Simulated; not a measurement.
**In3P3Ru: one candidate structure**

Where does In3P3Ru go from the start given, Ca3PCl3 type (Pm-3m, No. 221)?

Program: an electronic-structure code. Level of theory: DFT PBE, scalar-relativistic, plane waves, PAW. These are calculated values, not measurements.

### 1 The structure to begin with

It takes space group Pm-3m (No. 221, cubic). Conventional cell: a = 5.253 Å, b = 5.253 Å, c = 5.253 Å, α = 90.00°, β = 90.00°, γ = 90.00°. In (site symmetry 4/mmm) is surrounded by 4 P at 2.63 Å and 2 Ru at 2.63 Å. Around P (site symmetry 4/mmm) lie 4 In at 2.63 Å. Ru (site symmetry m-3m) has 6 In at 2.63 Å as nearest neighbours.

Coordinates:

```
In P Ru
1.0
     5.25304    0.00000    0.00000
     0.00000    5.25304    0.00000
     0.00000    0.00000    5.25304
In P Ru
3 3 1
Direct
  0.50000 0.00000 0.00000
  0.00000 0.50000 0.00000
  0.00000 0.00000 0.50000
  0.00000 0.50000 0.50000
  0.50000 0.00000 0.50000
  0.50000 0.50000 0.00000
  0.00000 0.00000 0.00000
```

### 2 Quick check of gap, pressure and forces

Contents of input.yaml:

```yaml
crystal:
  lattice:
    - [5.2530424488, 0.0, 0.0]
    - [0.0, 5.2530424488, 0.0]
    - [0.0, 0.0, 5.2530424488]
  atoms:
    - { symbol: In, position: [0.5, 0.0, 0.0] }
    - { symbol: In, position: [0.0, 0.5, 0.0] }
    - { symbol: In, position: [0.0, 0.0, 0.5] }
    - { symbol: P, position: [0.0, 0.5, 0.5] }
    - { symbol: P, position: [0.5, 0.0, 0.5] }
    - { symbol: P, position: [0.5, 0.5, 0.0] }
    - { symbol: Ru, position: [0.0, 0.0, 0.0] }
basis:
  ecutwfc: 420
kpoints:
  mp_grid: { grid: [4, 4, 4] }
hamiltonian:
  xc: pbe
scf:
  occupations: { method: gaussian, width: 0.1 }
  lower_state_search: "off"
output:
  forces: true
  stress: true
  eigenvalues: true
```

Command:

```bash
$ dft run input.yaml --threads 1 --pin off --max-ram 2560MiB --backend cpu --events-out ev --progress --plain --runs-dir out
```

Standard output, cut to the lines that bear on the results:

```text
Warning: RAYON_NUM_THREADS=1 ignored (pool sized by the plan → 1); use --threads N
[...]
Pseudopotentials: kind: paw
Pseudopotential: In, paw, valence charge 13, recommended cutoff 420 eV (normal), In.paw
Pseudopotential: P, paw, valence charge 5, recommended cutoff 420 eV (normal), P.paw
Pseudopotential: Ru, paw, valence charge 16, recommended cutoff 420 eV (normal), Ru.paw
Functional definition: PBE
[...]
Crystal: 7 atoms, lattice volume = 144.955 Å³
Basis set: ecut = 420 eV, 2897 PW (Γ), exchange–correlation on 72×72×72 points (8 copies of the dense FFT grid, shifted against one another)
Bands: 42, of which v1, the nominal top of the filled ones, is band 35 counted from 1 (34 counted from 0)
Symmetry: 48 space group operations
Space group: Pm-3m (ITA 221), of the structure as read, at distance tolerance 5.3e-5 Å
k-points: 10 of 64
[...]
SCF iter   1: F=—  HF=-24933.404176 eV  |F-HF|=—  |Δ(HF+E_count)|=         —  Δρ=6.07e-3  dr2=1.35e-1  ethr=1.77e-3  ⟨swp⟩=10.5  Hψ=1964  notcnv=0
[...]
SCF iter   7: F=-24933.399330 eV  HF=-24933.399330 eV  |F-HF|=1.32e-8  |Δ(HF+E_count)|=   6.44e-8  Δρ=4.00e-6  dr2=4.24e-8  ethr=1.43e-10  ⟨swp⟩=10.6  Hψ=2027  notcnv=0
[...]
SCF converged after 7 iterations
Free energy (F): -24933.399330 eV
[...]
E sigma→0 (E₀):  -24933.378478 eV
Entropy (-TS):   -0.041704 eV (-5.958 meV/atom)
Fermi energy:    9.886902 eV
[...]
--- Forces (eV/Å), atoms counted from 1 ---
  atom   1  In    -0.00000000    -0.00000000     0.00000000
  atom   2  In     0.00000000    -0.00000000    -0.00000000
  atom   3  In     0.00000000     0.00000000     0.00000000
  atom   4  P      0.00000000    -0.00000000    -0.00000000
  atom   5  P      0.00000000    -0.00000000    -0.00000000
  atom   6  P      0.00000000    -0.00000000     0.00000000
  atom   7  Ru    -0.00000000    -0.00000000    -0.00000000
[...]
--- Stress (GPa, compression-positive) ---
        8.621941      -0.000000       0.000000
        0.000000       8.621941       0.000000
        0.000000       0.000000       8.621941
  P = ⅓ Tr σ = 8.6219 GPa (86.219 kbar)
--- Band table (eV; the first three rows and the last of 10) ---
[...]
```

Run time: 4.3 s. Hardware: 1 thread of Arm Neoverse V2, shared host; peak memory 0.39 GiB.

From the probe: pressure 8.6 GPa, largest force 0.00 eV/Å, gap on this mesh none (metal). Stress or forces are large, so a loose relaxation on a coarse mesh comes first.

### 3 A loose first relaxation

Edit input.yaml of step 2 so:

```diff
@@ -26 +26,6 @@
   eigenvalues: true
+relax:
+  adjacent_minimum: "off"
+  f_tol: 0.04
+  max_steps: 70
+  cell: { stress_tol: 0.4 }
```

Command:

```bash
$ dft run input.yaml --threads 1 --pin off --max-ram 2560MiB --backend cpu --events-out ev --progress --plain --runs-dir out
```

Standard output:

```text
Warning: RAYON_NUM_THREADS=1 ignored (pool sized by the plan → 1); use --threads N
Engine: dft, aarch64-unknown-linux-gnu
Pseudopotentials: kind: paw
Pseudopotential: In, paw, valence charge 13, recommended cutoff 420 eV (normal), In.paw
Pseudopotential: P, paw, valence charge 5, recommended cutoff 420 eV (normal), P.paw
Pseudopotential: Ru, paw, valence charge 16, recommended cutoff 420 eV (normal), Ru.paw
Functional definition: PBE
  parameter kappa = 0.804
  parameter beta = 0.06672455060314922
  exchange = pbe_x(kappa = kappa, mu = beta*pi^2/3)
  correlation = pbe_c(beta = beta)
Crystal: 7 atoms, lattice volume = 144.955 Å³
Basis set: ecut = 420 eV, 2897 PW (Γ), exchange–correlation on 72×72×72 points (8 copies of the dense FFT grid, shifted against one another)
Bands: 42, of which v1, the nominal top of the filled ones, is band 35 counted from 1 (34 counted from 0)
Symmetry: 48 space group operations
Space group: Pm-3m (ITA 221), of the structure as read, at distance tolerance 5.3e-5 Å
k-points: 10 of 64
Non-local potential: In, projectors of the file, l = 0: 2, l = 1: 2, l = 2: 2, l = 3: 2
Non-local potential: P, projectors of the file, l = 0: 2, l = 1: 2, l = 2: 2
Non-local potential: Ru, projectors of the file, l = 0: 3, l = 1: 2, l = 2: 2, l = 3: 1
PAW form: soft (Blöchl's): semilocal exchange-correlation on the pseudo side does not see the compensation charge
PAW one-centre angular grid: In, 590 points (default); XC on 64 Gauss nodes
PAW one-centre angular grid: P, 110 points (default); XC on 64 Gauss nodes
PAW one-centre angular grid: Ru, 590 points (default); XC on 64 Gauss nodes
Initial density: superposition of atomic densities (neutral atoms: chi_scale 0, normalization atom), corrected by the library's trained network
Initial wavefunctions: pseudopotential atomic-orbital guess
Functional: x = pbe(κ = 0.804, μ = 0.2195149727645171), c = pbe(β = 0.06672455060314922)
SCF iter   1: F=—  HF=-24933.404176 eV  |F-HF|=—  |Δ(HF+E_count)|=         —  Δρ=6.07e-3  dr2=1.35e-1  ethr=1.77e-3  ⟨swp⟩=10.5  Hψ=1964  notcnv=0
preconditioner: auto → Kerker (q_TF=auto, 2.417 Å⁻¹)  [metal: Δε(μ)=0.071 eV  Ē_g=11.015 eV  σ=0.100 eV  W_gap=0.37  n_scr=32 (ndim 8)  ℏωp=24.3 eV  f_vac=0.006  D(μ)=7.94/eV (n_scr^D=80)]
SCF iter   2: F=—  HF=-24933.400541 eV  |F-HF|=—  |Δ(HF+E_count)|=   3.64e-3  Δρ=2.91e-3  dr2=2.34e-2  ethr=1.93e-4  ⟨swp⟩=1.6  Hψ=515  notcnv=0
SCF iter   3: F=—  HF=-24933.399300 eV  |F-HF|=—  |Δ(HF+E_count)|=   1.24e-3  Δρ=7.39e-4  dr2=1.69e-3  ethr=3.34e-5  ⟨swp⟩=1.8  Hψ=437  notcnv=0
SCF iter   4: F=—  HF=-24933.399284 eV  |F-HF|=—  |Δ(HF+E_count)|=   1.58e-5  Δρ=9.07e-5  dr2=9.60e-6  ethr=2.42e-6  ⟨swp⟩=1.8  Hψ=441  notcnv=0
SCF iter   5: F=—  HF=-24933.399328 eV  |F-HF|=—  |Δ(HF+E_count)|=   4.43e-5  Δρ=2.95e-5  dr2=2.62e-6  ethr=1.37e-8  ⟨swp⟩=2.6  Hψ=768  notcnv=0
SCF iter   6: F=—  HF=-24933.399330 eV  |F-HF|=—  |Δ(HF+E_count)|=   1.62e-6  Δρ=1.33e-5  dr2=4.36e-7  ethr=3.75e-9  ⟨swp⟩=2.0  Hψ=546  notcnv=0
SCF iter   7: F=-24933.399330 eV  HF=-24933.399330 eV  |F-HF|=1.32e-8  |Δ(HF+E_count)|=   6.44e-8  Δρ=4.00e-6  dr2=4.24e-8  ethr=1.43e-10  ⟨swp⟩=10.6  Hψ=2027  notcnv=0
SCF 1 converged in 7 iterations: F = -24933.399330 eV  dr2 = 4.24e-8
relax step   1: F+E_penalty+E_count = -24933.39933001 eV  Δ(F+E_penalty+E_count) = +0.000e0 eV  max|allowed force component| = 3.511e-29 eV/Å  Δτ_max = 0.0000 Å  P = +8.622 GPa  Ω = 144.955 Å³  (7 SCF iters, dr2 threshold 1.00e-7 eV, accepted)
Crystal: 7 atoms, lattice volume = 167.178 Å³
Basis set: ecut = 420 eV, 3239 PW (Γ), exchange–correlation on 72×72×72 points (8 copies of the dense FFT grid, shifted against one another)
Initial density: handed on by an earlier stage of this run
Initial wavefunctions: those handed on with the density
iter 1 solved again at ethr=1.30e-3 eV; its pass at ethr=3.10e-3 eV (dr2=9.10e-1 eV) is discarded
SCF iter   1: F=—  HF=-24933.735188 eV  |F-HF|=—  |Δ(HF+E_count)|=         —  Δρ=1.31e-2  dr2=9.10e-1  ethr=1.30e-3  ⟨swp⟩=1.1  Hψ=2451  notcnv=0
preconditioner: auto → LDOS  [metal: Δε(μ)=0.045 eV  Ē_g=10.504 eV  σ=0.100 eV  W_gap=0.25  n_scr=32 (ndim 8)  ℏωp=22.6 eV  f_vac=0.015  D(μ)=10.05/eV (n_scr^D=92)  β→1.0]
SCF iter   2: F=—  HF=-24933.699041 eV  |F-HF|=—  |Δ(HF+E_count)|=   3.61e-2  Δρ=3.49e-3  dr2=1.23e-2  ethr=1.30e-3  ⟨swp⟩=1.0  Hψ=420  notcnv=0
SCF iter   3: F=—  HF=-24933.701917 eV  |F-HF|=—  |Δ(HF+E_count)|=   2.88e-3  Δρ=1.09e-3  dr2=3.23e-3  ethr=1.76e-5  ⟨swp⟩=2.1  Hψ=751  notcnv=0
SCF iter   4: F=—  HF=-24933.701678 eV  |F-HF|=—  |Δ(HF+E_count)|=   2.39e-4  Δρ=2.43e-4  dr2=1.64e-4  ethr=4.62e-6  ⟨swp⟩=2.3  Hψ=709  notcnv=0
SCF iter   5: F=—  HF=-24933.701484 eV  |F-HF|=—  |Δ(HF+E_count)|=   1.94e-4  Δρ=8.85e-5  dr2=1.77e-5  ethr=2.35e-7  ⟨swp⟩=2.0  Hψ=753  notcnv=0
SCF iter   6: F=—  HF=-24933.701488 eV  |F-HF|=—  |Δ(HF+E_count)|=   4.25e-6  Δρ=4.48e-5  dr2=9.03e-6  ethr=2.53e-8  ⟨swp⟩=2.4  Hψ=676  notcnv=0
SCF iter   7: F=—  HF=-24933.701488 eV  |F-HF|=—  |Δ(HF+E_count)|=  9.79e-10  Δρ=1.69e-5  dr2=9.80e-7  ethr=1.29e-8  ⟨swp⟩=1.4  Hψ=424  notcnv=0
SCF iter   8: F=-24933.701488 eV  HF=-24933.701488 eV  |F-HF|=9.46e-10  |Δ(HF+E_count)|=   2.85e-8  Δρ=1.27e-6  dr2=1.93e-9  ethr=1.00e-9  ⟨swp⟩=6.1  Hψ=1549  notcnv=0
SCF 2 converged in 8 iterations: F = -24933.701488 eV  dr2 = 1.93e-9
relax step   2: F+E_penalty+E_count = -24933.70148789 eV  Δ(F+E_penalty+E_count) = -3.022e-1 eV  max|allowed force component| = 1.724e-29 eV/Å  Δτ_max = 0.0000 Å  P = -2.676 GPa  Ω = 167.178 Å³  energy of the carried Pulay correction = -7.065e-3 eV  (8 SCF iters, dr2 threshold 7.00e-7 eV, accepted)
Crystal: 7 atoms, lattice volume = 161.321 Å³
Basis set: ecut = 420 eV, 3119 PW (Γ), exchange–correlation on 72×72×72 points (8 copies of the dense FFT grid, shifted against one another)
iter 1 solved again at ethr=4.14e-5 eV; its pass at ethr=3.10e-3 eV (dr2=2.90e-2 eV) is discarded
SCF iter   1: F=—  HF=-24933.764242 eV  |F-HF|=—  |Δ(HF+E_count)|=         —  Δρ=2.34e-3  dr2=2.93e-2  ethr=4.14e-5  ⟨swp⟩=1.6  Hψ=2429  notcnv=0
preconditioner: auto → LDOS  [metal: Δε(μ)=0.059 eV  Ē_g=10.586 eV  σ=0.100 eV  W_gap=0.31  n_scr=32 (ndim 8)  ℏωp=23.0 eV  f_vac=0.012  D(μ)=9.57/eV (n_scr^D=92)  β→1.0]
SCF iter   2: F=—  HF=-24933.762928 eV  |F-HF|=—  |Δ(HF+E_count)|=   1.31e-3  Δρ=6.38e-4  dr2=4.72e-4  ethr=4.14e-5  ⟨swp⟩=1.0  Hψ=420  notcnv=0
SCF iter   3: F=—  HF=-24933.762887 eV  |F-HF|=—  |Δ(HF+E_count)|=   4.05e-5  Δρ=2.16e-4  dr2=7.47e-5  ethr=6.75e-7  ⟨swp⟩=2.0  Hψ=754  notcnv=0
SCF iter   4: F=—  HF=-24933.762862 eV  |F-HF|=—  |Δ(HF+E_count)|=   2.56e-5  Δρ=6.49e-5  dr2=6.04e-6  ethr=1.07e-7  ⟨swp⟩=2.0  Hψ=730  notcnv=0
SCF iter   5: F=-24933.762861 eV  HF=-24933.762860 eV  |F-HF|=1.47e-7  |Δ(HF+E_count)|=   1.15e-6  Δρ=1.82e-5  dr2=6.63e-7  ethr=1.00e-9  ⟨swp⟩=8.3  Hψ=2013  notcnv=0
SCF 3 converged in 5 iterations: F = -24933.762861 eV  dr2 = 6.63e-7
relax step   3: F+E_penalty+E_count = -24933.76286053 eV  Δ(F+E_penalty+E_count) = -6.137e-2 eV  max|allowed force component| = 8.670e-30 eV/Å  Δτ_max = 0.0000 Å  P = -0.510 GPa  Ω = 161.321 Å³  energy of the carried Pulay correction = -5.302e-3 eV  (5 SCF iters, dr2 threshold 7.00e-7 eV, accepted)
Crystal: 7 atoms, lattice volume = 160.241 Å³
iter 1 solved again at ethr=1.71e-6 eV; its pass at ethr=3.10e-3 eV (dr2=1.20e-3 eV) is discarded
SCF iter   1: F=—  HF=-24933.765262 eV  |F-HF|=—  |Δ(HF+E_count)|=         —  Δρ=4.81e-4  dr2=1.21e-3  ethr=1.71e-6  ⟨swp⟩=2.0  Hψ=1967  notcnv=0
preconditioner: auto → LDOS  [metal: Δε(μ)=0.017 eV  Ē_g=10.616 eV  σ=0.100 eV  W_gap=0.10  n_scr=32 (ndim 8)  ℏωp=23.1 eV  f_vac=0.012  D(μ)=9.64/eV (n_scr^D=92)  β→1.0]
SCF iter   2: F=—  HF=-24933.765206 eV  |F-HF|=—  |Δ(HF+E_count)|=   5.57e-5  Δρ=1.30e-4  dr2=1.71e-5  ethr=1.71e-6  ⟨swp⟩=1.0  Hψ=420  notcnv=0
SCF iter   3: F=—  HF=-24933.765117 eV  |F-HF|=—  |Δ(HF+E_count)|=   8.92e-5  Δρ=4.73e-5  dr2=3.97e-6  ethr=9.28e-10  ⟨swp⟩=9.6  Hψ=2191  notcnv=0
SCF iter   4: F=-24933.765115 eV  HF=-24933.765116 eV  |F-HF|=1.47e-7  |Δ(HF+E_count)|=   1.26e-6  Δρ=1.44e-5  dr2=3.23e-7  ethr=9.28e-10  ⟨swp⟩=3.6  Hψ=1668  notcnv=0
SCF 4 converged in 4 iterations: F = -24933.765115 eV  dr2 = 3.23e-7
relax step   4: F+E_penalty+E_count = -24933.76511535 eV  Δ(F+E_penalty+E_count) = -2.255e-3 eV  max|allowed force component| = 5.672e-29 eV/Å  Δτ_max = 0.0000 Å  P = -0.058 GPa  Ω = 160.241 Å³  energy of the carried Pulay correction = -4.970e-3 eV  (4 SCF iters, dr2 threshold 6.50e-7 eV, accepted)
Basis set: ecut = 420 eV, 3119 PW (Γ), exchange–correlation on 80×80×80 points (8 copies of the dense FFT grid, shifted against one another)
Initial wavefunctions: pseudopotential atomic-orbital guess (no wavefunctions were taken with the density)
iter 1 solved again at ethr=1.18e-6 eV; its pass at ethr=3.10e-3 eV (dr2=8.29e-4 eV) is discarded
SCF iter   1: F=—  HF=-24933.769716 eV  |F-HF|=—  |Δ(HF+E_count)|=         —  Δρ=1.94e-4  dr2=6.95e-6  ethr=1.18e-6  ⟨swp⟩=3.1  Hψ=2891  notcnv=0
preconditioner: auto → LDOS  [metal: Δε(μ)=0.022 eV  Ē_g=10.618 eV  σ=0.100 eV  W_gap=0.12  n_scr=32 (ndim 8)  ℏωp=23.1 eV  f_vac=0.011  D(μ)=9.67/eV (n_scr^D=92)  β→1.0]
SCF iter   2: F=—  HF=-24933.769953 eV  |F-HF|=—  |Δ(HF+E_count)|=   2.37e-4  Δρ=5.22e-5  dr2=2.93e-6  ethr=9.93e-9  ⟨swp⟩=2.1  Hψ=787  notcnv=0
SCF iter   3: F=—  HF=-24933.769954 eV  |F-HF|=—  |Δ(HF+E_count)|=   6.30e-7  Δρ=1.59e-5  dr2=3.24e-7  ethr=4.18e-9  ⟨swp⟩=2.0  Hψ=711  notcnv=0
SCF iter   4: F=—  HF=-24933.769954 eV  |F-HF|=—  |Δ(HF+E_count)|=   6.96e-8  Δρ=3.62e-6  dr2=2.49e-8  ethr=4.63e-10  ⟨swp⟩=2.0  Hψ=747  notcnv=0
SCF iter   5: F=-24933.769954 eV  HF=-24933.769954 eV  |F-HF|=5.20e-10  |Δ(HF+E_count)|=   6.09e-9  Δρ=8.91e-7  dr2=1.71e-9  ethr=6.40e-12  ⟨swp⟩=7.3  Hψ=1819  notcnv=0
SCF 5 converged in 5 iterations: F = -24933.769954 eV  dr2 = 1.71e-9
relax step   5: F+E_penalty+E_count = -24933.76995394 eV  Δ(F+E_penalty+E_count) = -4.839e-3 eV  max|allowed force component| = 9.525e-29 eV/Å  Δτ_max = 0.0000 Å  P = -0.056 GPa  Ω = 160.241 Å³  stress off target by 5.58e-2 GPa  SCF on the basis re-selected at this cell (its energy is not comparable with the rows above)  (5 SCF iters)
basis re-selected at this cell: Δ(F+E_penalty+E_count) = -4.839e-3 eV, ΔP = +0.002 GPa vs the last step (what re-selecting the basis moved, of the pressure what is left beyond the Pulay correction that the steps carried, after the strain that the cell walked since its last selection, with what the two solves' SCF thresholds leave and, on support functions, any second-order correction that the steps lacked; it is no measure of the basis error at this ecutwfc). The dense FFT grid was sized anew with the basis: this SCF ran on 40×40×40 points, the steps before it on 36×36×36, so part of this shift can come from that change (see relax.cell in the input reference). This SCF's stress stands 5.58e-2 GPa from its target on what of the cell is left free (relax.cell.stress_tol is 4.00e-1 GPa) and its largest allowed force component is 9.53e-29 eV/Å (relax.f_tol is 4.00e-2 eV/Å): within both
SCF converged after 5 iterations
Free energy (F): -24933.769954 eV
Harris-Foulkes:  -24933.769954 eV  (|F-HF|=5.20e-10)
Internal energy: -24933.721586 eV  (E = F + TS)
E sigma→0 (E₀):  -24933.745770 eV
Entropy (-TS):   -0.048368 eV (-6.910 meV/atom)
Fermi energy:    8.500904 eV
--- Per-component energies (eV) ---
  E_band       = -334.652900
  E_kinetic    = 1447.971346
  E_local      = -6913.353571  (includes V_loc(G=0)·N_el)
  E_nonlocal   = 1551.074906
  E_hartree    = 2723.601232
  E_xc         = -1014.542469
  E_vxc        = -711.055023  (∫ρ·V_xc dr)
  E_paw        = -17634.868255  (= ΣΔE_a)
  E_vpaw       = -1156.493956  (= ΣTr[D̂ρ^β])
  E_aug_tail   = -0.000099  (compensation charges beyond the density's cutoff)
  E_ewald      = -5093.604676
  E_smearing   = -0.048368  (= −TS)
  E_closure    = -0.000000  (closes the sum)
  Σ components = -24933.769954   (vs F -24933.769954, Δ=0.00e0)
--- Forces (eV/Å), atoms counted from 1 ---
  atom   1  In     0.00000000    -0.00000000     0.00000000
  atom   2  In    -0.00000000    -0.00000000     0.00000000
  atom   3  In     0.00000000    -0.00000000     0.00000000
  atom   4  P      0.00000000     0.00000000     0.00000000
  atom   5  P      0.00000000    -0.00000000     0.00000000
  atom   6  P      0.00000000    -0.00000000     0.00000000
  atom   7  Ru    -0.00000000     0.00000000    -0.00000000
  max |Σ_I F_I| component: 1.59e-28 eV/Å
--- Stress (GPa, compression-positive) ---
       -0.055766       0.000000       0.000000
        0.000000      -0.055766       0.000000
        0.000000       0.000000      -0.055766
  P = ⅓ Tr σ = -0.0558 GPa (-0.558 kbar)
--- Band table (eV; the first three rows and the last of 10) ---
  k-point 0: bands = ["-62.6539", "-32.7357", "-32.7357", "-32.7357", "-5.8427", "-5.8427", "-5.7547", "-5.6063", "-5.6063", "-5.5843", "-5.5843", "-5.5843", "-5.5329", "-5.4800", "-5.4800", "-5.4800", "-5.3914", "-5.3914", "-5.3914", "-2.7498", "-0.4844", "-0.4844", "4.4316", "4.4316", "4.4316", "5.1142", "5.1952", "5.1952", "6.1092", "6.1092", "6.1092", "7.9040", "7.9040", "7.9040", "8.6323", "8.6323", "8.6323", "10.2173", "10.2173", "11.4968", "11.4968", "11.4968"]
  k-point 1: bands = ["-62.6539", "-32.7368", "-32.7357", "-32.7357", "-5.8272", "-5.7950", "-5.7188", "-5.6070", "-5.6006", "-5.5812", "-5.5574", "-5.5574", "-5.5547", "-5.4830", "-5.4811", "-5.4811", "-5.4182", "-5.4182", "-5.3914", "-2.5280", "-0.9276", "-0.4619", "3.6998", "3.9281", "4.6380", "4.6380", "5.4569", "5.8127", "5.8127", "6.5979", "7.7939", "7.9109", "7.9779", "8.1643", "8.1643", "8.4824", "8.4824", "9.4416", "10.6143", "10.9263", "10.9263", "12.0518"]
  k-point 2: bands = ["-62.6538", "-32.7379", "-32.7357", "-32.7357", "-5.8173", "-5.7310", "-5.6604", "-5.6167", "-5.6118", "-5.5836", "-5.5778", "-5.5086", "-5.5086", "-5.4863", "-5.4783", "-5.4783", "-5.4708", "-5.4708", "-5.3914", "-2.0382", "-1.6298", "-0.4366", "3.3199", "3.4682", "5.0932", "5.0932", "5.2805", "5.2805", "6.0731", "6.7556", "7.6130", "7.9179", "8.2437", "8.2437", "8.6131", "8.6131", "8.6750", "9.6777", "10.3420", "10.3420", "12.2119", "12.2724"]
  k-point 9: bands = ["-62.6537", "-32.7380", "-32.7380", "-32.7380", "-5.6660", "-5.6660", "-5.6660", "-5.5770", "-5.5770", "-5.5770", "-5.5411", "-5.5045", "-5.5045", "-5.5045", "-5.4669", "-5.4669", "-5.4342", "-5.4342", "-5.4342", "-1.3142", "-1.3142", "-1.3142", "2.2626", "2.2626", "2.2626", "5.2156", "5.7766", "6.8528", "6.8528", "7.6148", "7.6148", "7.6148", "8.6573", "8.6573", "8.6573", "9.3362", "9.3362", "12.2722", "12.2722", "12.2722", "12.3422", "12.3422"]
--- Relaxed structure (4 steps of the walk, 4 accepted, 1 SCFs on fresh bases) ---
  F+E_penalty+E_count = -24933.76995394 eV   max|allowed force component| = 9.525e-29 eV/Å   (the final SCF, on the basis selected at the relaxed cell)
  cell:  # Å, volume = 160.2412 Å³
    - [5.431561909222515, -5.777789833161705e-34, 2.2790171008582292e-33]
    - [4.4938365369035515e-34, 5.431561909222515, 0.0]
    - [2.2790171008582292e-33, 0.0, 5.431561909222515]
  atoms:
    - { symbol: In, position: [0.49999999999999994, 1.0956197099609928e-46, 8.33902589548765e-48] }
    - { symbol: In, position: [-1.8776706641339693e-46, 0.49999999999999994, -9.255075954963253e-64] }
    - { symbol: In, position: [-1.7802751180982097e-46, 7.065948455929857e-47, 0.49999999999999994] }
    - { symbol: P, position: [2.832275307990498e-46, 0.49999999999999994, 0.49999999999999994] }
    - { symbol: P, position: [0.49999999999999994, 2.064443462075212e-47, 0.49999999999999994] }
    - { symbol: P, position: [0.49999999999999994, 0.49999999999999994, 0.0] }
    - { symbol: Ru, position: [-7.726892510936778e-46, -5.299461341947393e-47, -2.7787437748038763e-47] }
```

Wall time 25 s (1 thread of Arm Neoverse V2, shared host); peak memory 0.43 GiB.

The steps of the relaxation:

```
step  E - E(step 1) (eV/cell)  largest force component (eV/Å)  pressure (GPa)  volume (Å³)
   1                   0.0000                          0.0000            8.62       144.95
   2                  -0.3022                          0.0000           -2.68       167.18
   3                  -0.3635                          0.0000           -0.51       161.32
   4                  -0.3658                          0.0000           -0.06       160.24
   5                  -0.3706                          0.0000           -0.06       160.24
```

Step 1 is the start. Step 5 repeats the geometry before it on a plane-wave basis chosen anew for that cell, so its energy need not be comparable with the rows above.

|  | before | after | change |
| --- | --- | --- | --- |
| a (Å) | 5.253 | 5.432 | +3.4 % |
| b (Å) | 5.253 | 5.432 | +3.4 % |
| c (Å) | 5.253 | 5.432 | +3.4 % |
| volume (Å³/atom) | 20.71 | 22.89 | +10.5 % |
| shortest distance (Å) | 2.627 | 2.716 | +3.4 % |
| space group (0.01 Å) | Pm-3m | Pm-3m | same |

The run keeps the 48 symmetry operations of the start, so it could not have lowered the symmetry.

[end of part 1 of 2]
